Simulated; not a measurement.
**NbAl: random occupations of a lattice**

This session takes NbAl and sets out to see how the arrangement of the elements on one lattice changes energy, volume and gap.

Program: an electronic-structure code. Level of theory: DFT PBE, scalar-relativistic, plane waves, PAW. These are calculated values, not measurements.

### 1 Starting point

The cell holds 16 atoms (Al8Nb8): a = 6.517 Å, b = 6.517 Å, c = 6.517 Å, α = 90.00°, β = 90.00°, γ = 90.00°.

The sites of an ideal bcc lattice, at a guessed lattice constant, take 8 Al, 8 Nb (sublattices apart by semicolons), with a shake of 0.02 Å. Warren-Cowley parameters of the first shell (negative: unlike neighbours preferred): Al-Nb -0.56. In a cell this small the draw can fall short of the order aimed at.

Coordinates:

```xyz
16
Lattice="6.5171 0.0000 0.0000 0.0000 6.5171 0.0000 0.0000 0.0000 6.5171" Properties=species:S:1:pos:R:3 pbc="T T T"
Al    0.0256    0.0424    0.0111
Al    3.2827    6.4885    6.5105
Al    6.5076    3.2488    0.0047
Al    0.0056    6.5039    3.2270
Al    3.2358    3.2582    6.4893
Al    3.2809    6.5093    3.2449
Al    4.8835    1.5828    1.6334
Al    3.2483    3.2437    3.2353
Nb    1.6111    1.6335    1.6559
Nb    0.0224    3.2493    3.2395
Nb    1.6222    4.8904    1.6403
Nb    1.6225    1.6395    4.8745
Nb    4.8774    4.9095    1.6232
Nb    4.8835    1.6264    4.9043
Nb    1.6528    4.8550    4.9304
Nb    4.9099    4.8834    4.9222
```

### 2 Relaxation without symmetry, coarse mesh

A cheap relaxation: coarse mesh, no symmetry, loose thresholds.

input.yaml

```yaml
crystal:
  lattice:
    - [6.51711468, 0.0, 0.0]
    - [0.0, 6.51711468, 0.0]
    - [0.0, 0.0, 6.51711468]
  atoms:
    - { symbol: Al, position: [0.0039246008, 0.0064998202, 0.00170038] }
    - { symbol: Al, position: [0.5037028855, 0.995605251, 0.9989926342] }
    - { symbol: Al, position: [0.9985457049, 0.4984991801, 0.000724825] }
    - { symbol: Al, position: [0.0008627647, 0.9979737227, 0.4951654029] }
    - { symbol: Al, position: [0.4965015614, 0.4999497927, 0.9957332905] }
    - { symbol: Al, position: [0.5034334066, 0.9988001342, 0.4978993728] }
    - { symbol: Al, position: [0.7493337036, 0.2428745515, 0.2506248945] }
    - { symbol: Al, position: [0.4984298387, 0.4977127761, 0.4964302365] }
    - { symbol: Nb, position: [0.2472075198, 0.2506452234, 0.2540799151] }
    - { symbol: Nb, position: [0.0034383308, 0.4985747278, 0.4970689736] }
    - { symbol: Nb, position: [0.2489200594, 0.7503989658, 0.2516860411] }
    - { symbol: Nb, position: [0.2489536185, 0.2515674412, 0.7479607884] }
    - { symbol: Nb, position: [0.7483943396, 0.7533200344, 0.2490698925] }
    - { symbol: Nb, position: [0.7493362799, 0.2495579985, 0.7525245391] }
    - { symbol: Nb, position: [0.2536040701, 0.7449688174, 0.7565287607] }
    - { symbol: Nb, position: [0.7533789221, 0.7493128168, 0.7552711174] }
  symmetry: { detect: false }
basis:
  ecutwfc: 420
kpoints:
  mp_grid: { grid: [2, 2, 2], shift: [0.5, 0.5, 0.5] }
hamiltonian:
  xc: pbe
scf:
  occupations: { method: gaussian, width: 0.1 }
  lower_state_search: "off"
output:
  forces: true
  stress: true
  eigenvalues: true
relax:
  adjacent_minimum: "off"
  f_tol: 0.04
  max_steps: 50
  cell: { stress_tol: 0.3 }
```

Launch:

```sh
$ dft run input.yaml --threads 4 --pin off --max-ram 9216MiB --backend cpu --events-out ev --progress --plain --runs-dir out
```

The program printed, cut to the lines that bear on the results:

```text
Warning: RAYON_NUM_THREADS=4 ignored (pool sized by the plan → 4); use --threads N
[...]
Pseudopotentials: kind: paw
Pseudopotential: Al, paw, valence charge 3, recommended cutoff 420 eV (normal), Al.paw
Pseudopotential: Nb, paw, valence charge 13, recommended cutoff 420 eV (normal), Nb.paw
Functional definition: PBE
[...]
Crystal: 16 atoms, lattice volume = 276.800 Å³
Basis set: ecut = 420 eV, 5449 PW (Γ), exchange–correlation on 90×90×90 points (8 copies of the dense FFT grid, shifted against one another)
Bands: 80, of which v1, the nominal top of the filled ones, is band 64 counted from 1 (63 counted from 0)
Symmetry: 1 space group operations
k-points: 4 of 8 (time reversal used)
[...]
relax step  16: F+E_penalty+E_count = -40722.24469127 eV  Δ(F+E_penalty+E_count) = -1.293e-1 eV  max|allowed force component| = 1.973e-1 eV/Å  Δτ_max = 0.0973 Å  P = +0.419 GPa  Ω = 269.919 Å³  energy of the carried Pulay correction = +2.038e-3 eV  (6 SCF iters, dr2 threshold 1.60e-6 eV, accepted)
[...]
relax step  19: F+E_penalty+E_count = -40722.15056977 eV  Δ(F+E_penalty+E_count) = +3.043e-1 eV  max|allowed force component| = 1.566e0 eV/Å  Δτ_max = 0.1942 Å  P = +3.184 GPa  Ω = 266.684 Å³  energy of the carried Pulay correction = +3.014e-3 eV  (6 SCF iters, dr2 threshold 1.60e-6 eV, [...]
relax step  20: F+E_penalty+E_count = -40722.58817636 eV  Δ(F+E_penalty+E_count) = -1.333e-1 eV  max|allowed force component| = 1.447e-1 eV/Å  Δτ_max = 0.0971 Å  P = -0.166 GPa  Ω = 271.196 Å³  energy of the carried Pulay correction = +1.656e-3 eV  (7 SCF iters, accepted)
```

### 3 The output, continued: elements placed on the bcc lattice with unlike neighbours

The log, continued:

```text
relax step  21: F+E_penalty+E_count = -40722.59607074 eV  Δ(F+E_penalty+E_count) = -7.894e-3 eV  max|allowed force component| = 2.293e-1 eV/Å  Δτ_max = 0.0861 Å  P = +0.026 GPa  Ω = 270.918 Å³  energy of the carried Pulay correction = +1.739e-3 eV  (6 SCF iters, dr2 threshold 1.31e-6 eV, accepted)
relax step  22: F+E_penalty+E_count = -40722.62026941 eV  Δ(F+E_penalty+E_count) = -2.420e-2 eV  max|allowed force component| = 9.667e-2 eV/Å  Δτ_max = 0.0357 Å  P = +0.129 GPa  Ω = 270.700 Å³  energy of the carried Pulay correction = +1.804e-3 eV  (6 SCF iters, dr2 threshold 1.60e-6 eV, accepted)
relax step  23: F+E_penalty+E_count = -40722.62500633 eV  Δ(F+E_penalty+E_count) = -4.737e-3 eV  max|allowed force component| = 4.034e-2 eV/Å  Δτ_max = 0.0255 Å  P = -0.004 GPa  Ω = 270.953 Å³  energy of the carried Pulay correction = +1.729e-3 eV  (6 SCF iters, dr2 threshold 5.84e-7 eV, accepted)
relax step  24: F+E_penalty+E_count = -40722.62552174 eV  Δ(F+E_penalty+E_count) = -5.154e-4 eV  max|allowed force component| = 4.294e-2 eV/Å  Δτ_max = 0.0190 Å  P = +0.073 GPa  Ω = 270.793 Å³  energy of the carried Pulay correction = +1.776e-3 eV  (6 SCF iters, dr2 threshold 1.02e-7 eV, accepted)
relax step  25: F+E_penalty+E_count = -40722.62636569 eV  Δ(F+E_penalty+E_count) = -8.440e-4 eV  max|allowed force component| = 1.957e-2 eV/Å  Δτ_max = 0.0126 Å  P = +0.005 GPa  Ω = 270.924 Å³  energy of the carried Pulay correction = +1.737e-3 eV  (6 SCF iters, dr2 threshold 1.15e-7 eV, accepted)
Basis set: ecut = 420 eV, 5329 PW (Γ), exchange–correlation on 96×80×96 points (8 copies of the dense FFT grid, shifted against one another)
Initial wavefunctions: pseudopotential atomic-orbital guess (no wavefunctions were taken with the density)
iter 1 solved again at ethr=2.99e-7 eV; its pass at ethr=3.10e-3 eV (dr2=3.83e-4 eV) is discarded
SCF iter   1: F=—  HF=-40722.644096 eV  |F-HF|=—  |Δ(HF+E_count)|=         —  Δρ=2.13e-4  dr2=1.38e-5  ethr=2.99e-7  ⟨swp⟩=3.2  Hψ=1945  notcnv=0
preconditioner: auto → Kerker (q_TF=auto, 2.408 Å⁻¹)  [metal: Δε(μ)=0.090 eV  Ē_g=4.479 eV  σ=0.100 eV  W_gap=0.46  n_scr=66 (ndim 8)  ℏωp=18.0 eV  f_vac=0.000  D(μ)=6.88/eV (n_scr^D=42)]
SCF iter   2: F=—  HF=-40722.643923 eV  |F-HF|=—  |Δ(HF+E_count)|=   1.74e-4  Δρ=1.13e-4  dr2=3.92e-6  ethr=1.08e-8  ⟨swp⟩=2.8  Hψ=433  notcnv=0
SCF iter   3: F=—  HF=-40722.643761 eV  |F-HF|=—  |Δ(HF+E_count)|=   1.61e-4  Δρ=4.55e-6  dr2=3.46e-8  ethr=3.06e-9  ⟨swp⟩=2.0  Hψ=449  notcnv=0
iter 4 did not close the SCF: its close was put off for the readings that it lacked (scf_convergence_deferred on its scf_iter line)
SCF iter   4: F=-40722.643761 eV  HF=-40722.643761 eV  |F-HF|=4.37e-11  |Δ(HF+E_count)|=   7.07e-9  Δρ=1.16e-6  dr2=2.33e-9  ethr=2.70e-11  ⟨swp⟩=2.5  Hψ=600  notcnv=0
iter 5 did not close the SCF: its close was put off for the readings that it lacked (scf_convergence_deferred on its scf_iter line)
SCF iter   5: F=-40722.643761 eV  HF=-40722.643761 eV  |F-HF|=2.91e-11  |Δ(HF+E_count)|=  4.95e-10  Δρ=1.77e-7  dr2=8.24e-11  ethr=1.82e-12  ⟨swp⟩=2.2  Hψ=452  notcnv=0
SCF iter   6: F=-40722.643761 eV  HF=-40722.643761 eV  |F-HF|=0.00e0  |Δ(HF+E_count)|=  1.46e-11  Δρ=2.48e-8  dr2=1.61e-12  ethr=1.00e-12  ⟨swp⟩=2.0  Hψ=734  notcnv=0
SCF 26 converged in 6 iterations: F = -40722.643761 eV  dr2 = 1.61e-12
relax step  26: F+E_penalty+E_count = -40722.64376135 eV  Δ(F+E_penalty+E_count) = -1.740e-2 eV  max|allowed force component| = 1.946e-2 eV/Å  Δτ_max = 0.0000 Å  P = +0.081 GPa  Ω = 270.924 Å³  stress off target by 2.13e-1 GPa  SCF on the basis re-selected at this cell (its energy is not comparable with the rows above)  (6 SCF iters)
basis re-selected at this cell: Δ(F+E_penalty+E_count) = -1.740e-2 eV, ΔP = +0.077 GPa vs the last step (what re-selecting the basis moved, of the pressure what is left beyond the Pulay correction that the steps carried, after the strain that the cell walked since its last selection, with what the two solves' SCF thresholds leave and, on support functions, any second-order correction that the steps lacked; it is no measure of the basis error at this ecutwfc). The dense FFT grid was sized anew with the basis: this SCF ran on 48×40×48 points, the steps before it on 45×45×45, so part of this shift can come from that change (see relax.cell in the input reference). This SCF's stress stands 2.13e-1 GPa from its target on what of the cell is left free (relax.cell.stress_tol is 3.00e-1 GPa) and its largest allowed force component is 1.95e-2 eV/Å (relax.f_tol is 4.00e-2 eV/Å): within both
SCF converged after 6 iterations
Free energy (F): -40722.643761 eV
Harris-Foulkes:  -40722.643761 eV  (|F-HF|=0.00e0)
Internal energy: -40722.609361 eV  (E = F + TS)
E sigma→0 (E₀):  -40722.626561 eV
Entropy (-TS):   -0.034400 eV (-2.150 meV/atom)
Fermi energy:    13.338103 eV
--- Per-component energies (eV) ---
  E_band       = -822.588181
  E_kinetic    = 3344.355832
  E_local      = -8509.950168  (includes V_loc(G=0)·N_el)
  E_nonlocal   = 1042.843160
  E_hartree    = 3065.177897
  E_xc         = -1724.937736
  E_vxc        = -1938.940347  (∫ρ·V_xc dr)
  E_paw        = -28327.803046  (= ΣΔE_a)
  E_vpaw       = -891.252466  (= ΣTr[D̂ρ^β])
  E_aug_tail   = 0.000036  (compensation charges beyond the density's cutoff)
  E_ewald      = -9612.295336
  E_smearing   = -0.034400  (= −TS)
  E_closure    = 0.000000  (closes the sum)
  Σ components = -40722.643761   (vs F -40722.643761, Δ=0.00e0)
--- Forces (eV/Å), atoms counted from 1 ---
  atom   1  Al    -0.00060631    -0.00067410    -0.00310692
  atom   2  Al     0.00537717     0.00064467    -0.00038508
  atom   3  Al     0.00137565     0.00564674    -0.00311463
  atom   4  Al     0.00119656    -0.00098962     0.00319600
  atom   5  Al    -0.00401526    -0.00021677    -0.00156623
  atom   6  Al    -0.00219293     0.00143319    -0.00519797
  atom   7  Al    -0.00147898     0.00021117     0.00226759
  atom   8  Al     0.00120361    -0.00011375     0.00073821
  atom   9  Nb    -0.00501620     0.00195460     0.01539267
  atom  10  Nb     0.00428874    -0.01628155    -0.00042052
  atom  11  Nb     0.00645682    -0.00927619    -0.00094679
  atom  12  Nb    -0.01007975     0.01478700    -0.01222193
  atom  13  Nb     0.00428980    -0.00389846     0.00045824
  atom  14  Nb    -0.00203779    -0.01720547    -0.00517689
  atom  15  Nb     0.00770986     0.01946287     0.00814818
  atom  16  Nb    -0.00646777     0.00451611     0.00193898
  max |Σ_I F_I| component: 3.21e-6 eV/Å
--- Stress (GPa, compression-positive) ---
        0.107966       0.050009      -0.066327
        0.050009      -0.010161      -0.038655
       -0.066327      -0.038655       0.146130
  P = ⅓ Tr σ = 0.0813 GPa (0.813 kbar)
--- Band table (eV) ---
  k-point 0: bands = ["-41.2905", "-41.2420", "-41.1938", "-41.1764", "-41.1717", "-41.1280", "-41.1077", "-41.0510", "-17.8388", "-17.7068", "-17.6554", "-17.6459", "-17.6038", "-17.5694", "-17.5450", "-17.4973", "-17.4478", "-17.4287", "-17.3609", "-17.3311", "-17.3074", "-17.2365", "-17.1972", "-17.1460", "-17.1020", "-17.0315", "-16.9894", "-16.9480", "-16.9178", "-16.8751", "-16.8532", "-16.8355", "4.8577", "5.9009", "6.8857", "7.1772", "7.4948", "7.9098", "8.6094", "8.9984", "9.4977", "9.9242", "10.1116", "10.2180", "10.3602", "10.4691", "10.6937", "10.7743", "11.0666", "11.1539", "11.3211", "11.5226", "11.5867", "11.7408", "11.8477", "11.9501", "12.1007", "12.2954", "12.3810", "12.4773", "12.6376", "12.8030", "13.0462", "13.2756", "13.5984", "13.6718", "13.8265", "14.1250", "14.2919", "14.6233", "14.7635", "14.9474", "15.0996", "15.1311", "15.2927", "15.5153", "15.7126", "15.8366", "15.9302", "16.0705"]
  k-point 1: bands = ["-41.2927", "-41.2299", "-41.2133", "-41.1729", "-41.1617", "-41.1299", "-41.1107", "-41.0500", "-17.8317", "-17.7176", "-17.6532", "-17.6411", "-17.6077", "-17.5786", "-17.5412", "-17.4899", "-17.4557", "-17.4100", "-17.3764", "-17.3279", "-17.3022", "-17.2499", "-17.2064", "-17.1447", "-17.0693", "-17.0405", "-16.9872", "-16.9630", "-16.9070", "-16.8801", "-16.8601", "-16.8292", "4.7496", "6.2218", "6.7251", "7.0995", "7.5578", "7.9175", "8.5154", "8.9901", "9.4534", "9.8078", "10.1538", "10.1835", "10.4454", "10.5798", "10.7077", "10.7740", "11.1533", "11.2418", "11.4110", "11.4312", "11.6640", "11.8225", "11.8617", "12.0096", "12.1218", "12.2318", "12.3330", "12.5058", "12.5696", "12.8513", "13.0012", "13.0839", "13.3652", "13.5896", "13.9679", "14.1803", "14.3430", "14.5172", "14.7292", "14.8191", "14.9724", "15.0823", "15.3151", "15.5124", "15.6376", "15.8458", "15.9284", "16.1114"]
  k-point 2: bands = ["-41.2907", "-41.2371", "-41.2061", "-41.1801", "-41.1564", "-41.1326", "-41.1065", "-41.0515", "-17.8341", "-17.7203", "-17.6538", "-17.6428", "-17.6081", "-17.5754", "-17.5279", "-17.5031", "-17.4451", "-17.4151", "-17.3779", "-17.3367", "-17.2854", "-17.2408", "-17.2017", "-17.1576", "-17.0981", "-17.0205", "-16.9843", "-16.9582", "-16.9175", "-16.8799", "-16.8628", "-16.8234", "4.8610", "5.9048", "6.8405", "7.2238", "7.4055", "8.1147", "8.5406", "8.9483", "9.5780", "9.8298", "10.0163", "10.2419", "10.3340", "10.4759", "10.6306", "10.8681", "11.0384", "11.1713", "11.2609", "11.5061", "11.6676", "11.7519", "11.8608", "11.9963", "12.1272", "12.2912", "12.4201", "12.5562", "12.6424", "12.7621", "13.0206", "13.1925", "13.5211", "13.8262", "13.9098", "14.1164", "14.2710", "14.4387", "14.7570", "14.8756", "15.0641", "15.2186", "15.3477", "15.5151", "15.6623", "15.8072", "16.0134", "16.1009"]
  k-point 3: bands = ["-41.2916", "-41.2355", "-41.2069", "-41.1790", "-41.1570", "-41.1274", "-41.1142", "-41.0495", "-17.8403", "-17.7193", "-17.6519", "-17.6425", "-17.5962", "-17.5753", "-17.5292", "-17.4942", "-17.4620", "-17.4210", "-17.3582", "-17.3348", "-17.2924", "-17.2488", "-17.2154", "-17.1606", "-17.0705", "-17.0424", "-16.9847", "-16.9488", "-16.9066", "-16.8889", "-16.8494", "-16.8371", "4.8501", "6.1202", "6.6080", "6.9673", "7.6629", "8.1150", "8.6419", "8.8753", "9.6202", "9.8001", "9.9707", "10.1048", "10.3176", "10.5097", "10.5761", "10.7638", "11.0571", "11.3192", "11.4682", "11.6245", "11.6929", "11.8533", "11.9384", "12.0647", "12.1190", "12.2201", "12.2701", "12.4198", "12.4428", "12.9040", "13.0033", "13.2672", "13.5020", "13.7515", "13.9644", "14.1051", "14.2668", "14.6052", "14.7410", "14.8123", "14.9972", "15.1645", "15.3351", "15.4541", "15.6322", "15.7394", "15.9391", "16.1039"]
--- Relaxed structure (25 steps of the walk, 20 accepted, 1 SCFs on fresh bases) ---
  F+E_penalty+E_count = -40722.64376135 eV   max|allowed force component| = 1.946e-2 eV/Å   (the final SCF, on the basis selected at the relaxed cell)
  cell:  # Å, volume = 270.9239 Å³
    - [6.885140238688061, 0.20872412798666146, -0.29575251962712235]
    - [0.20872412798666146, 5.654306129000845, -0.18939666484745873]
    - [-0.29575251962712235, -0.18939666484745873, 6.985398372637831]
  atoms:
    - { symbol: Al, position: [-0.0460132585568892, 0.010800870570033134, 0.05230004500206192] }
    - { symbol: Al, position: [0.5544856524855776, 0.9968783766143093, 0.9506180632017343] }
    - { symbol: Al, position: [0.9513336170597456, 0.5066374065265266, 0.050716600702709815] }
    - { symbol: Al, position: [0.05107769799482768, 0.9864136269348891, 0.4510417533490089] }
    - { symbol: Al, position: [0.5520234520555982, 0.4945053062128059, 0.9466638426245239] }
    - { symbol: Al, position: [0.4472039729507884, 0.9989929471028951, 0.5509834236796202] }
    - { symbol: Al, position: [0.7019468885151392, 0.2835806623212374, 0.29743463962781874] }
    - { symbol: Al, position: [0.4488352613863375, 0.5063646447577166, 0.5456369538417618] }
    - { symbol: Nb, position: [0.3055930320059791, 0.21380368468149288, 0.20212752293975128] }
    - { symbol: Nb, position: [0.040228106420117926, 0.48719620141413766, 0.45404108970373647] }
    - { symbol: Nb, position: [0.3003993990683805, 0.7137425823051753, 0.20096637613070337] }
    - { symbol: Nb, position: [0.20117377467766806, 0.2864772931402671, 0.8000951561021244] }
    - { symbol: Nb, position: [0.6990333392751396, 0.7924075524893828, 0.2966327393392728] }
    - { symbol: Nb, position: [0.7991154010100842, 0.21202420497483995, 0.6988888829439052] }
    - { symbol: Nb, position: [0.20171831778332874, 0.7806548120261512, 0.8031768840873392] }
    - { symbol: Nb, position: [0.7998129522681766, 0.715781081728141, 0.7001370910239297] }
```

It took 1.9 min on 4 threads of Intel Xeon Platinum 8259CL at 2.50GHz (Skylake/Cascade Lake), shared host; peak memory 0.78 GiB.

The steps of the relaxation:

| step | energy from step 1 (eV/cell) | largest force component (eV/Å) | pressure (GPa) | volume (Å³) |
| --- | --- | --- | --- | --- |
| 1 | 0.0000 | 0.8750 | -3.63 | 276.80 |
| 2x | 0.1592 | 1.7166 | 7.38 | 256.91 |
| 3 | -0.3766 | 0.1780 | -0.33 | 269.18 |
| 4 | -0.4657 | 0.2140 | 0.38 | 268.25 |
| 5 | -0.6102 | 0.3593 | 0.97 | 268.49 |
| 6x | -0.3955 | 1.2314 | 1.40 | 271.26 |
| 7 | -0.8058 | 0.2659 | -0.33 | 271.27 |
| 8 | -1.0238 | 0.2807 | -0.19 | 271.48 |
| 9 | -1.2727 | 0.5998 | 0.64 | 270.46 |
| 10x | -0.9942 | 1.0584 | 3.26 | 266.68 |
| 11 | -1.5190 | 0.3157 | 0.04 | 270.77 |
| 12 | -1.6712 | 0.3485 | 0.08 | 270.32 |
| 13 | -1.8546 | 0.4314 | 0.53 | 269.32 |
| 14x | -1.8531 | 0.8474 | 1.72 | 268.14 |
| 15 | -2.0838 | 0.3510 | 0.31 | 269.69 |
| 16 | -2.2131 | 0.1973 | 0.42 | 269.92 |
| 17 | -2.3653 | 0.4662 | -0.86 | 272.20 |
| 18 | -2.4233 | 0.7798 | -0.27 | 271.81 |
| 19x | -2.1190 | 1.5663 | 3.18 | 266.68 |
| 20 | -2.5566 | 0.1447 | -0.17 | 271.20 |
| 21 | -2.5645 | 0.2293 | 0.03 | 270.92 |
| 22 | -2.5887 | 0.0967 | 0.13 | 270.70 |
| 23 | -2.5934 | 0.0403 | 0.00 | 270.95 |
| 24 | -2.5939 | 0.0429 | 0.07 | 270.79 |
| 25 | -2.5948 | 0.0196 | 0.00 | 270.92 |
| 26 | -2.6122 | 0.0195 | 0.08 | 270.92 |

Step 1 is the start. Step 26 repeats the geometry before on a plane-wave basis chosen anew for that cell, so the energy can jump there without any move; the table keeps such jumps. 5 steps were tried and not accepted (marked x).

| input's cell | before | after | change |
| --- | --- | --- | --- |
| a (Å) | 6.517 | 6.895 | +5.8 % |
| b (Å) | 6.517 | 5.661 | -13.1 % |
| c (Å) | 6.517 | 6.994 | +7.3 % |
| α (°) | 90.00 | 93.56 | +3.56° |
| β (°) | 90.00 | 94.93 | +4.93° |
| γ (°) | 90.00 | 86.07 | -3.93° |
| volume (Å³/atom) | 17.30 | 16.93 | -2.1 % |

The atom that moved most is Nb9, by 0.58 Å, apart from the change of the cell.

(Continued in part 2 of 3.)
